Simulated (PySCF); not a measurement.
# Solver options tried on Be2

Aim: find out which solver settings change the answer for Be2.

Program: PySCF 2.14.0. Level of theory: method and basis as typed in the scripts. These are calculated values, not measurements.

4 further runs of the same task are left out: 4 that didn't finish.

**1. The system as given**

Be2: 2 atoms, charge 0, spin multiplicity 1.

Bond lengths: Be1–Be2 1.920 Å.

**2. The base run**

Input file input.py:

```python
from pyscf import gto, scf, mp

mol = gto.M(
    atom='Be 0 0 0; Be 0 0 1.92',
    basis='sbkjc',
    ecp={'Be': 'sbkjc'},
    charge=0,
    spin=0,
    verbose=4,
)
mf = scf.RHF(mol)
mf.kernel()
mp.MP2(mf).kernel()
mf.dip_moment()
print('orbital energies (hartree):', mf.mo_energy[..., max(0, mol.nelec[1]-3):mol.nelec[0]+3].round(4))
```

Launch:

```sh
OMP_NUM_THREADS=1 python input.py
```

The log of this run is left out.

In short: E(SCF) = -1.866439 Eh, 7 cycles, E(MP2) − E(SCF) = -0.05411 Eh, μ = 0.00 D (of the SCF density).

The bond length is a typed value, not an optimised one.

**3. DIIS space 12**

Run 1 changes DIIS space: default → 12.

Changes to input.py since step 2:

```diff
@@ -11,2 +11,3 @@
 mf = scf.RHF(mol)
+mf.diis_space = 12
 mf.kernel()
```

Launch:

```sh
OMP_NUM_THREADS=1 python input.py
```

Log:

```text
PySCF version 2.14.0

[INPUT] verbose = 4
[INPUT] num. atoms = 2
[INPUT] num. electrons = 4
[INPUT] charge = 0
[INPUT] spin (= nelec alpha-beta = 2S) = 0
[INPUT] symmetry False subgroup None
[INPUT] Mole.unit = angstrom
[INPUT] Symbol           X                Y                Z      unit          X                Y                Z       unit  Magmom
[INPUT]  1 Be     0.000000000000   0.000000000000   0.000000000000 AA    0.000000000000   0.000000000000   0.000000000000 Bohr   0.0
[INPUT]  2 Be     0.000000000000   0.000000000000   1.920000000000 AA    0.000000000000   0.000000000000   3.628274159165 Bohr   0.0

nuclear repulsion = 1.10245252275
number of shells = 8
number of NR pGTOs = 32
number of NR cGTOs = 16
basis = sbkjc
ecp = {'Be': 'sbkjc'}

******** <class 'pyscf.scf.hf.RHF'> ********
method = RHF
initial guess = minao
damping factor = 0
level_shift factor = 0
DIIS = <class 'pyscf.scf.diis.CDIIS'>
diis_start_cycle = 1
diis_space = 12
diis_damp = 0
SCF conv_tol = 1e-09
SCF conv_tol_grad = None
SCF max_cycles = 50
direct_scf = True
direct_scf_tol = 1e-13
Set gradient conv threshold to 3.16228e-05
Initial guess from minao.
init E= -1.97362773157548
  HOMO = -0.125088260473982  LUMO = 0.0324690392355517  gap/eV = 4.28735
cycle= 1 E= -1.85464128169463  delta_E= 0.119  |g|= 0.0945  |ddm|= 4.31
  HOMO = -0.2283573977333  LUMO = -0.00180974029133078  gap/eV = 6.16468
cycle= 2 E= -1.86471716347836  delta_E= -0.0101  |g|= 0.0338  |ddm|= 0.249
  HOMO = -0.217827126521386  LUMO = 0.00868185623034761  gap/eV = 6.16362
cycle= 3 E= -1.86637330780975  delta_E= -0.00166  |g|= 0.00552  |ddm|= 0.954
  HOMO = -0.21813314300386  LUMO = 0.00693992784313006  gap/eV = 6.12455
cycle= 4 E= -1.86643764266613  delta_E= -6.43e-05  |g|= 0.000671  |ddm|= 0.51
  HOMO = -0.218057132417574  LUMO = 0.00686050342278669  gap/eV = 6.12032
cycle= 5 E= -1.86643858678573  delta_E= -9.44e-07  |g|= 3.6e-05  |ddm|= 0.0805
  HOMO = -0.218059514509517  LUMO = 0.00685912787744411  gap/eV = 6.12035
cycle= 6 E= -1.86643858818632  delta_E= -1.4e-09  |g|= 4.42e-06  |ddm|= 0.000716
  HOMO = -0.218060710462063  LUMO = 0.00685754070046371  gap/eV = 6.12034
cycle= 7 E= -1.86643858821336  delta_E= -2.7e-11  |g|= 3.47e-07  |ddm|= 0.000104
  HOMO = -0.218060837609648  LUMO = 0.00685745254803042  gap/eV = 6.12034
Extra cycle  E= -1.86643858821347  delta_E= -1.09e-13  |g|= 1.04e-07  |ddm|= 1.73e-06
converged SCF energy = -1.86643858821347

******** <class 'pyscf.mp.mp2.RMP2'> ********
nocc = 2, nmo = 16
E(RMP2) = -1.92054368524617  E_corr = -0.0541050970327033
E(SCS-RMP2) = -1.9281191993953  E_corr = -0.0616806111818374
E_corr(same-spin) = -0.00374481375854607
E_corr(oppo-spin) = -0.0503602832741573
Dipole moment(X, Y, Z, Debye): -0.00000, -0.00000,  0.00000
orbital energies (hartree): [-0.4469 -0.2181  0.0069  0.0069  0.0081]
```

Wall time 0.83 s (1 thread of Arm Neoverse V1, shared host).

Result: E(SCF) = -1.866439 Eh (no change), 7 cycles, E(MP2) − E(SCF) = -0.05411 Eh, μ = 0.00 D (of the SCF density).

**4. Convergence threshold 1e-13 hartree**

Run 2 changes convergence threshold: default → 1e-13 hartree.

Changes to input.py since step 2:

```diff
@@ -11,2 +11,3 @@
 mf = scf.RHF(mol)
+mf.conv_tol = 1e-13
 mf.kernel()
```

Launch:

```sh
OMP_NUM_THREADS=1 python input.py
```

Log:

```text
[... 27 set-up lines left out, the same as in an earlier log ...]
diis_space = 8
[... 1 set-up line left out, the same as in an earlier log ...]
SCF conv_tol = 1e-13
[... 4 set-up lines left out, the same as in an earlier log ...]
Set gradient conv threshold to 3.16228e-07
[... 1 set-up line left out, the same as in an earlier log ...]
init E= -1.97362773157548
  HOMO = -0.125088260473982  LUMO = 0.0324690392355517  gap/eV = 4.28735
cycle= 1 E= -1.85464128169463  delta_E= 0.119  |g|= 0.0945  |ddm|= 4.31
  HOMO = -0.2283573977333  LUMO = -0.00180974029133078  gap/eV = 6.16468
cycle= 2 E= -1.86471716347836  delta_E= -0.0101  |g|= 0.0338  |ddm|= 0.249
  HOMO = -0.217827126521386  LUMO = 0.00868185623034761  gap/eV = 6.16362
cycle= 3 E= -1.86637330780975  delta_E= -0.00166  |g|= 0.00552  |ddm|= 0.954
  HOMO = -0.21813314300386  LUMO = 0.00693992784313006  gap/eV = 6.12455
cycle= 4 E= -1.86643764266613  delta_E= -6.43e-05  |g|= 0.000671  |ddm|= 0.51
  HOMO = -0.218057132417574  LUMO = 0.00686050342278669  gap/eV = 6.12032
cycle= 5 E= -1.86643858678573  delta_E= -9.44e-07  |g|= 3.6e-05  |ddm|= 0.0805
  HOMO = -0.218059514509517  LUMO = 0.00685912787744411  gap/eV = 6.12035
cycle= 6 E= -1.86643858818632  delta_E= -1.4e-09  |g|= 4.42e-06  |ddm|= 0.000716
  HOMO = -0.218060710462063  LUMO = 0.00685754070046371  gap/eV = 6.12034
cycle= 7 E= -1.86643858821336  delta_E= -2.7e-11  |g|= 3.47e-07  |ddm|= 0.000104
  HOMO = -0.218060838342604  LUMO = 0.0068574591922935  gap/eV = 6.12034
cycle= 8 E= -1.86643858821348  delta_E= -1.24e-13  |g|= 1.96e-08  |ddm|= 1.73e-06
  HOMO = -0.218060834685774  LUMO = 0.0068574566978599  gap/eV = 6.12034
cycle= 9 E= -1.86643858821348  delta_E=    0  |g|= 7.93e-09  |ddm|= 3.57e-07
  HOMO = -0.218060833149426  LUMO = 0.00685745426851012  gap/eV = 6.12034
Extra cycle  E= -1.86643858821348  delta_E= 4.44e-16  |g|= 3.25e-09  |ddm|= 7.65e-08
converged SCF energy = -1.86643858821348

******** <class 'pyscf.mp.mp2.RMP2'> ********
nocc = 2, nmo = 16
E(RMP2) = -1.92054368776759  E_corr = -0.0541050995541126
E(SCS-RMP2) = -1.9281192019785  E_corr = -0.0616806137650178
E_corr(same-spin) = -0.00374481426913539
E_corr(oppo-spin) = -0.0503602852849772
Dipole moment(X, Y, Z, Debye):  0.00000, -0.00000,  0.00000
orbital energies (hartree): [-0.4469 -0.2181  0.0069  0.0069  0.0081]
```

Run time: 0.85 s. Hardware: 1 thread of Arm Neoverse V1, shared host.

Outcome: E(SCF) = -1.866439 Eh (no change), 9 cycles, E(MP2) − E(SCF) = -0.05411 Eh, μ = 0.00 D (of the SCF density).

**5. Damping 0.95**

Run 3 changes damping: none → 0.95.

Changes to input.py since step 2:

```diff
@@ -11,2 +11,4 @@
 mf = scf.RHF(mol)
+mf.damp = 0.95
+mf.diis_start_cycle = 8
 mf.kernel()
```

Launch:

```sh
OMP_NUM_THREADS=1 python input.py
```

Log:

```text
[... 23 set-up lines left out, the same as in an earlier log ...]
damping factor = 0.95
[... 2 set-up lines left out, the same as in an earlier log ...]
diis_start_cycle = 8
[... 9 set-up lines left out, the same as in an earlier log ...]
init E= -1.97362773157548
  HOMO = -0.125088260473982  LUMO = 0.0324690392355517  gap/eV = 4.28735
cycle= 1 E= -1.85464128169463  delta_E= 0.119  |g|= 0.0945  |ddm|= 4.31
  HOMO = -0.130247957726958  LUMO = 0.0308427965228296  gap/eV = 4.38350
cycle= 2 E= -1.85527475785138  delta_E= -0.000633  |g|= 0.0918  |ddm|= 0.0107
  HOMO = -0.135135829596453  LUMO = 0.0293016518434487  gap/eV = 4.47457
cycle= 3 E= -1.85587743549944  delta_E= -0.000603  |g|= 0.0892  |ddm|= 0.0106
  HOMO = -0.139765688987249  LUMO = 0.0278421263046035  gap/eV = 4.56084
cycle= 4 E= -1.856450442948  delta_E= -0.000573  |g|= 0.0866  |ddm|= 0.0106
  HOMO = -0.144150667519758  LUMO = 0.0264608054197826  gap/eV = 4.64257
cycle= 5 E= -1.85699490588498  delta_E= -0.000544  |g|= 0.084  |ddm|= 0.0109
  HOMO = -0.14830324843759  LUMO = 0.0251543457834789  gap/eV = 4.72002
cycle= 6 E= -1.85751194301238  delta_E= -0.000517  |g|= 0.0816  |ddm|= 0.0112
  HOMO = -0.152235297902022  LUMO = 0.0239194808367703  gap/eV = 4.79342
cycle= 7 E= -1.8580026620355  delta_E= -0.000491  |g|= 0.0792  |ddm|= 0.0116
  HOMO = -0.226753570101215  LUMO = -0.000243783626126692  gap/eV = 6.16365
cycle= 8 E= -1.86515641248956  delta_E= -0.00715  |g|= 0.0289  |ddm|= 0.208
  HOMO = -0.220753093158913  LUMO = 0.0056038043817632  gap/eV = 6.15948
cycle= 9 E= -1.86618643154142  delta_E= -0.00103  |g|= 0.0121  |ddm|= 0.585
  HOMO = -0.217970903375145  LUMO = 0.0073409833634794  gap/eV = 6.13105
cycle= 10 E= -1.86643550015188  delta_E= -0.000249  |g|= 0.00118  |ddm|= 0.636
  HOMO = -0.218066701148655  LUMO = 0.00683834383944041  gap/eV = 6.11998
cycle= 11 E= -1.86643858621324  delta_E= -3.09e-06  |g|= 4.37e-05  |ddm|= 0.138
  HOMO = -0.218059075917157  LUMO = 0.00685998528739865  gap/eV = 6.12036
cycle= 12 E= -1.8664385881534  delta_E= -1.94e-09  |g|= 7.37e-06  |ddm|= 0.00206
  HOMO = -0.218060587693817  LUMO = 0.00685772980958824  gap/eV = 6.12034
cycle= 13 E= -1.86643858821331  delta_E= -5.99e-11  |g|= 3.73e-07  |ddm|= 0.000175
  HOMO = -0.218060768994658  LUMO = 0.00685752602969767  gap/eV = 6.12034
Extra cycle  E= -1.86643858821347  delta_E= -1.61e-13  |g|= 1e-07  |ddm|= 1.05e-05
converged SCF energy = -1.86643858821347

******** <class 'pyscf.mp.mp2.RMP2'> ********
nocc = 2, nmo = 16
E(RMP2) = -1.92054369112653  E_corr = -0.0541051029130625
E(SCS-RMP2) = -1.92811920586132  E_corr = -0.0616806176478553
E_corr(same-spin) = -0.00374481443979198
E_corr(oppo-spin) = -0.0503602884732705
Dipole moment(X, Y, Z, Debye):  0.00000, -0.00000, -0.00000
orbital energies (hartree): [-0.4469 -0.2181  0.0069  0.0069  0.0081]
```

Run time: 0.82 s. Hardware: 1 thread of Arm Neoverse V1, shared host.

This run: E(SCF) = -1.866439 Eh (no change), 13 cycles, E(MP2) − E(SCF) = -0.05411 Eh, μ = 0.00 D (of the SCF density).

The script also starts DIIS later, which adds to the count of cycles.

**6. Point-group symmetry on**

Run 4 changes point-group symmetry: off → on.

Changes to input.py since step 2:

```diff
@@ -8,2 +8,3 @@
     spin=0,
+    symmetry=True,
     verbose=4,
```

Launch:

```sh
OMP_NUM_THREADS=1 python input.py
```

Log:

```text
[... 7 set-up lines left out, the same as in an earlier log ...]
[INPUT] symmetry True subgroup None
[... 6 set-up lines left out, the same as in an earlier log ...]
point group symmetry = Dooh
symmetry origin: [0.         0.         1.81413708]
symmetry axis x: [1. 0. 0.]
symmetry axis y: [0. 1. 0.]
symmetry axis z: [0. 0. 1.]
num. orbitals of irrep A1g = 4
num. orbitals of irrep E1gx = 2
num. orbitals of irrep E1gy = 2
num. orbitals of irrep A1u = 4
num. orbitals of irrep E1uy = 2
num. orbitals of irrep E1ux = 2
[... 6 set-up lines left out, the same as in an earlier log ...]
******** <class 'pyscf.scf.hf_symm.SymAdaptedRHF'> ********
method = SymAdaptedRHF
[... 12 set-up lines left out, the same as in an earlier log ...]
Freeze 0 electrons in irreps []
    4 free electrons in irreps A1g E1gx E1gy A1u E1uy E1ux
[... 2 set-up lines left out, the same as in an earlier log ...]
init E= -1.97362773157548
HOMO (A1u) = -0.125088260473982  LUMO (E1ux) = 0.0324690392355519  gap/eV = 4.28735
cycle= 1 E= -1.85464128169463  delta_E= 0.119  |g|= 0.0945  |ddm|= 4.31
HOMO (A1u) = -0.228357397733301  LUMO (E1ux) = -0.00180974029132973  gap/eV = 6.16468
cycle= 2 E= -1.86471716347836  delta_E= -0.0101  |g|= 0.0338  |ddm|= 0.249
HOMO (A1u) = -0.217827126521386  LUMO (E1ux) = 0.00868185623034891  gap/eV = 6.16362
cycle= 3 E= -1.86637330780975  delta_E= -0.00166  |g|= 0.00552  |ddm|= 0.954
HOMO (A1u) = -0.21813314300386  LUMO (E1ux) = 0.00693992784312799  gap/eV = 6.12455
cycle= 4 E= -1.86643764266613  delta_E= -6.43e-05  |g|= 0.000671  |ddm|= 0.51
HOMO (A1u) = -0.218057132417574  LUMO (E1ux) = 0.00686050342278754  gap/eV = 6.12032
cycle= 5 E= -1.86643858678572  delta_E= -9.44e-07  |g|= 3.6e-05  |ddm|= 0.0805
HOMO (A1u) = -0.218059514509517  LUMO (E1ux) = 0.00685912787744504  gap/eV = 6.12035
cycle= 6 E= -1.86643858818632  delta_E= -1.4e-09  |g|= 4.42e-06  |ddm|= 0.000716
HOMO (A1u) = -0.218060710462107  LUMO (E1ux) = 0.00685754070040649  gap/eV = 6.12034
cycle= 7 E= -1.86643858821336  delta_E= -2.7e-11  |g|= 3.47e-07  |ddm|= 0.000104
HOMO (A1u) = -0.218060837609675  LUMO (E1ux) = 0.00685745254800388  gap/eV = 6.12034
Extra cycle  E= -1.86643858821347  delta_E= -1.13e-13  |g|= 1.04e-07  |ddm|= 1.73e-06
converged SCF energy = -1.86643858821347

******** <class 'pyscf.mp.mp2.RMP2'> ********
nocc = 2, nmo = 16
E(RMP2) = -1.92054368524617  E_corr = -0.0541050970327009
E(SCS-RMP2) = -1.92811919939531  E_corr = -0.0616806111818347
E_corr(same-spin) = -0.0037448137585458
E_corr(oppo-spin) = -0.0503602832741551
Dipole moment(X, Y, Z, Debye):  0.00000,  0.00000, -0.00000
orbital energies (hartree): [-0.4469 -0.2181  0.0069  0.0069  0.0081]
```

Wall time 0.84 s (1 thread of Arm Neoverse V1, shared host).

This run: E(SCF) = -1.866439 Eh (no change), 7 cycles, E(MP2) − E(SCF) = -0.05411 Eh, μ = 0.00 D (of the SCF density).

**7. All runs together**

| run | E(SCF) (hartree) | from base (eV) | cycles | gap (eV) | after the SCF |
| --- | --- | --- | --- | --- | --- |
| base | -1.866439 | 0 | 7 | 6.12 | MP2 correlation -1.472 eV |
| DIIS space 12 | -1.866439 | 0.0000 | 7 | 6.12 | MP2 correlation -1.472 eV |
| convergence threshold 1e-13 hartree | -1.866439 | 0.0000 | 9 | 6.12 | MP2 correlation -1.472 eV |
| damping 0.95 | -1.866439 | 0.0000 | 13 | 6.12 | MP2 correlation -1.472 eV |
| point-group symmetry on | -1.866439 | 0.0000 | 7 | 6.12 | MP2 correlation -1.472 eV |

Wall time on 1 thread of Arm Neoverse V1, shared host, start-up included: base 0.9 s; DIIS space 12 0.83 s; convergence threshold 1e-13 hartree 0.85 s; damping 0.95 0.82 s; point-group symmetry on 0.84 s.

Distance from each run's final energy (log10 hartree) by cycle:

| run | cycle 1 | cycle 2 | cycle 3 | cycle 5 | cycle 8 | cycle 12 |
| --- | --- | --- | --- | --- | --- | --- |
| base | -1.9 | -2.8 | -4.2 | -8.8 | done | done |
| DIIS space 12 | -1.9 | -2.8 | -4.2 | -8.8 | done | done |
| convergence threshold 1e-13 hartree | -1.9 | -2.8 | -4.2 | -8.8 | < -11 | done |
| damping 0.95 | -1.9 | -2.0 | -2.0 | -2.0 | -2.9 | -10.2 |
| point-group symmetry on | -1.9 | -2.8 | -4.2 | -8.8 | done | done |

The SCF energy stays the same, to the digits that matter, with DIIS space 12 or convergence threshold 1e-13 hartree or damping 0.95 or point-group symmetry on. The base needs 7 cycles and the run with damping 0.95 needs 13. The cycles with DIIS space 12 repeat those of the base digit for digit, so the setting never acted.
